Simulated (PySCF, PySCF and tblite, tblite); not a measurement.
# C5H4O2: conformers and averaged spectra, part 4 of 4

PySCF and tblite. Atoms count from 0.

### 27 Shieldings, conformer 2: PBE0/pcSseg-1 in water

What the job is given:

```
{"job": {"xc": "PBE0", "basis": "pcSseg-1", "solvent": "water", "kind": "nmr", "pop": false}, "charge": 0, "multiplicity": 1}
O      2.675587     1.230805     0.210333
C      2.052220     0.203667     0.107348
C      0.600296     0.101036     0.058658
C     -0.220495    -0.998467    -0.033080
C     -1.550631    -0.501460    -0.028936
C     -1.431548     0.859709     0.063670
O     -0.147745     1.226723     0.117022
H      2.556957    -0.793741     0.042306
H      0.103766    -2.035611    -0.093339
H     -2.476002    -1.069883    -0.085284
H     -2.163529     1.663374     0.099902
```

Output:

```text
coarse grid: 10088 points
cycle   1  E = -342.7548808180  dE =  1.444e+00  |g| = 8.024e-01  |ddm| = 3.210e+00
cycle   2  E = -342.4431580376  dE =  3.117e-01  |g| = 1.505e+00  |ddm| = 2.245e+00
cycle   3  E = -342.8749819916  dE = -4.318e-01  |g| = 1.183e-01  |ddm| = 1.709e+00
cycle   4  E = -342.8773161895  dE = -2.334e-03  |g| = 6.426e-02  |ddm| = 1.289e-01
cycle   5  E = -342.8781457941  dE = -8.296e-04  |g| = 1.374e-02  |ddm| = 5.113e-02
cycle   6  E = -342.8781847858  dE = -3.899e-05  |g| = 3.787e-03  |ddm| = 1.110e-02
cycle   7  E = -342.8781874688  dE = -2.683e-06  |g| = 1.516e-03  |ddm| = 3.657e-03
final grid: 99944 points
cycle   8  E = -342.9392666702  dE =  6.262e-07  |g| = 1.497e-02  |ddm| = 3.249e-02
cycle   9  E = -342.9391691587  dE =  9.751e-05  |g| = 2.736e-02  |ddm| = 2.934e-02
cycle  10  E = -342.9393084216  dE = -1.393e-04  |g| = 1.382e-03  |ddm| = 2.016e-02
cycle  11  E = -342.9393087951  dE = -3.735e-07  |g| = 3.190e-04  |ddm| = 1.184e-03
cycle  12  E = -342.9393088119  dE = -1.679e-08  |g| = 1.325e-04  |ddm| = 2.967e-04
cycle  13  E = -342.9393088153  dE = -3.400e-09  |g| = 3.219e-05  |ddm| = 1.090e-04
cycle  14  E = -342.9393088156  dE = -2.252e-10  |g| = 8.431e-06  |ddm| = 3.435e-05
converged SCF energy = -342.9393088156

GIAO shielding tensors (ppm)
atom      isotropic    diamagn.    paramagn.     s11        s22        s33       span
  0 O     -238.090     397.343    -635.433   -798.513   -324.384    408.628   1207.141
  1 C        1.944     243.397    -241.453    -83.771     -3.787     93.389    177.160
  2 C       28.652     257.951    -229.299    -28.136     15.266     98.824    126.960
  3 C       51.180     252.799    -201.619    -31.717     20.733    164.523    196.240
  4 C       65.480     255.273    -189.793    -18.438     55.003    159.875    178.313
  5 C       29.503     251.299    -221.797    -58.002     39.378    107.132    165.133
  6 O       37.627     397.845    -360.218   -122.802    -33.980    269.662    392.465
  7 H       21.744      26.654      -4.910     18.574     22.721     23.937      5.363
  8 H       23.594      31.306      -7.712     22.082     23.799     24.899      2.818
  9 H       24.196      30.020      -5.824     22.132     25.008     25.447      3.315
 10 H       23.303      28.825      -5.522     20.015     24.745     25.148      5.132
```

Run time: 9.2 s. Hardware: 1 thread of Arm Neoverse V2, shared host; peak memory 0.75 GiB.

This run: HOMO -7.23 eV, LUMO -1.76 eV; dipole 5.55 D.

### 28 Single-point energy, conformer 2: PBE0/def2-TZVP in water

The job, as its differences from that of step 27:

```diff
@@ -1,2 +1,2 @@
-{"job": {"xc": "PBE0", "basis": "pcSseg-1", "solvent": "water", "kind": "nmr", "pop": false}, "charge": 0, "multiplicity": 1}
+{"job": {"xc": "PBE0", "basis": "def2-TZVP", "solvent": "water", "kind": "sp"}, "charge": 0, "multiplicity": 1}
 O      2.675587     1.230805     0.210333
```

Output:

```text
coarse grid: 10088 points
cycle   1  E = -342.9908629025  dE =  1.437e+00  |g| = 8.223e-01  |ddm| = 2.836e+00
cycle   2  E = -342.6471439712  dE =  3.437e-01  |g| = 1.572e+00  |ddm| = 4.449e+00
cycle   3  E = -343.1150009496  dE = -4.679e-01  |g| = 1.325e-01  |ddm| = 3.689e+00
cycle   4  E = -343.1178943332  dE = -2.893e-03  |g| = 7.269e-02  |ddm| = 1.337e-01
cycle   5  E = -343.1189397477  dE = -1.045e-03  |g| = 1.502e-02  |ddm| = 6.485e-02
cycle   6  E = -343.1189844568  dE = -4.471e-05  |g| = 4.381e-03  |ddm| = 1.226e-02
cycle   7  E = -343.1189878291  dE = -3.372e-06  |g| = 1.725e-03  |ddm| = 5.508e-03
final grid: 99944 points
cycle   8  E = -343.1070089693  dE = -3.013e-05  |g| = 1.432e-02  |ddm| = 8.492e-02
cycle   9  E = -343.1069178579  dE =  9.111e-05  |g| = 2.629e-02  |ddm| = 3.246e-02
cycle  10  E = -343.1070463659  dE = -1.285e-04  |g| = 1.490e-03  |ddm| = 2.568e-02
cycle  11  E = -343.1070467684  dE = -4.024e-07  |g| = 4.569e-04  |ddm| = 2.128e-03
cycle  12  E = -343.1070467996  dE = -3.125e-08  |g| = 1.983e-04  |ddm| = 4.130e-04
cycle  13  E = -343.1070468076  dE = -7.958e-09  |g| = 3.453e-05  |ddm| = 1.448e-04
cycle  14  E = -343.1070468078  dE = -2.348e-10  |g| = 1.160e-05  |ddm| = 5.526e-05
converged SCF energy = -343.1070468078
```

It took 11 s on 1 thread of Arm Neoverse V2, shared host; peak memory 0.89 GiB.

Key values: HOMO -7.17 eV, LUMO -1.78 eV; dipole 5.70 D.

### 29 The ensemble: properties at PBE0/pcSseg-1 in water

What the job is given:

```
{"job": {"study": "conf", "smiles": "O=Cc1ccco1", "search": {"seed": 5111, "n_embed": 90, "ff_keep": 14, "window": 4.0, "nmax": 5, "temps": [220, 260, 298.15, 340, 380], "t_ref": 298.15, "order": 0.002, "geom": true}, "level": {"nmr": {"xc": "PBE0", "basis": "pcSseg-1", "solvent": "water"}, "sp": {"xc": "PBE0", "basis": "def2-TZVP", "solvent": "water"}}, "kind": "conf"}, "charge": 0, "multiplicity": 1}
O      2.675587     1.230805     0.210333
C      2.052220     0.203667     0.107348
C      0.600296     0.101036     0.058658
C     -0.220495    -0.998467    -0.033080
C     -1.550631    -0.501460    -0.028936
C     -1.431548     0.859709     0.063670
O     -0.147745     1.226723     0.117022
H      2.556957    -0.793741     0.042306
H      0.103766    -2.035611    -0.093339
H     -2.476002    -1.069883    -0.085284
H     -2.163529     1.663374     0.099902
```

Output:

```text
conformer  sym    E(xTB)   E(DFT)   G(298.15 K)  weight  dipole/D
    1     Cs      0.000    0.777    0.770   0.2143    4.893
    2     Cs      1.657    0.000    0.000   0.7857    5.701

mean shielding (ppm) by class
class atoms           220 K      260 K   298.15 K      340 K      380 K
  0 O  0           -239.053   -239.302   -239.507     -239.7   -239.858
  1 C  1               1.57      1.473      1.394      1.319      1.258
  2 C  2             28.411     28.349     28.298      28.25     28.211
  3 C  3             52.588     52.952     53.252     53.534     53.764
  4 C  4              65.44      65.43     65.422     65.414     65.407
  5 C  5              29.43     29.411     29.395     29.381     29.369
  6 O  6              35.96     35.529     35.174      34.84     34.568
  7 H  7             21.715     21.707     21.701     21.695     21.691
  8 H  8             23.573     23.568     23.563     23.559     23.556
  9 H  9             24.188     24.186     24.184     24.183     24.182
 10 H  10            23.305     23.306     23.306     23.307     23.307
```

Against the first level, at 298 K (shifts, ppm; largest changes first):

| atoms | PBE0/pcSseg-1 | PBE0/pcSseg-1 in water | change |
| --- | --- | --- | --- |
| O0 | 646.5 | 582.7 | -63.8 |
| C3 | 123.2 | 132.2 | +9.1 |
| C5 | 151.1 | 156.1 | +5.0 |
| C1 | 180.0 | 184.1 | +4.1 |
| C4 | 118.0 | 120.1 | +2.1 |
| H10 | 7.53 | 7.93 | +0.40 |
| H9 | 6.72 | 7.05 | +0.34 |
| H8 | 7.37 | 7.68 | +0.30 |
| O6 | 308.3 | 308.0 | -0.2 |
| C2 | 157.4 | 157.2 | -0.2 |

Weights: from PBE0/def2-TZVP energies 1: 69 %, 2: 31 %; from PBE0/def2-TZVP in water energies 1: 21 %, 2: 79 % (with a dispersion term where the level has one and the same thermal terms, so they don't follow from the SCF energies alone).

### 30 Summary of results

This closing draws on all 4 parts.

| quantity | value |
| --- | --- |
| conformers | 2; the first in weight is no. 1 (Cs), 69 % at 298 K |
| root-mean-square dipole | 3.81 D |
| averaged 13C shifts (PBE0/pcSseg-1) | 180.0, 157.4, 151.1, 123.2, 118.0 ppm |
| averaged 1H shifts (PBE0/pcSseg-1) | 9.70, 7.53, 7.37, 6.72 ppm |

What this shows: At 298 K conformer 1 holds 69 % of the ensemble (75 % at 220 K, 66 % at 380 K). Among conformers over 5 %, C3 differs by 6.1 ppm, while the average moves by 0.6 ppm from 220 to 380 K. Between PBE0/pcSseg-1 and PBE0/pcSseg-1 in cyclohexane, O0 changes most, by 24.1 ppm; the energies behind both averages, dispersion terms included where typed, rank the same conformer first. Going from PBE0/pcSseg-1 to PBE0/pcSseg-1 in chloroform moves O0 most, by 44.2 ppm; the energies behind the two averages rank different conformers first. Between PBE0/pcSseg-1 and PBE0/pcSseg-1 in acetone, O0 changes most, by 59.8 ppm; the energies behind the two averages rank different conformers first. Going from PBE0/pcSseg-1 to PBE0/pcSseg-1 in water moves O0 most, by 63.8 ppm; the energies behind the two averages rank different conformers first.
